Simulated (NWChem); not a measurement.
System: C3H6Si; SMILES CC#C[SiH3]

Computed with NWChem. Medium grid unless said otherwise, to which SCAN and Minnesota functionals are sensitive. Structure relaxed at the B3LYP/6-31G* (spherical d) level. Hybrids' shares of exact exchange are those that their runs print; pure functionals count as 0. The functionals differ in more than this share.

| row | share of exact exchange | highest occupied level (eV) |
|---|---|---|
| PBE/def2-TZVP | 0.00 | -6.54 |
| r2SCAN/def2-TZVP | 0.00 | -6.77 |
| B3LYP/def2-TZVP | 0.20 | -7.49 |
| PW6B95/def2-TZVP | 0.28 | -7.80 |
| Hartree-Fock/def2-TZVP | 1.00 | withheld |

**Question.** Fit a straight line of the last column on the one before it, predict the withheld value, and compare with the run.

**Answer.** 
1. Means of the 4 shown rows: x = 0.120, y = -7.150. Slope Σ(x − x̄)(y − ȳ)/Σ(x − x̄)² = -0.2500/0.06080 = -4.112; intercept -6.657.
2. The shown rows scatter about the line by 0.082 (root mean square); the largest residual is +0.12, at PBE/def2-TZVP.
3. At x = 1.00 (Hartree-Fock/def2-TZVP; beyond the shown range) the line gives -10.77.
4. The run gives -10.39, +0.38 from the line, 4.7 times the scatter.
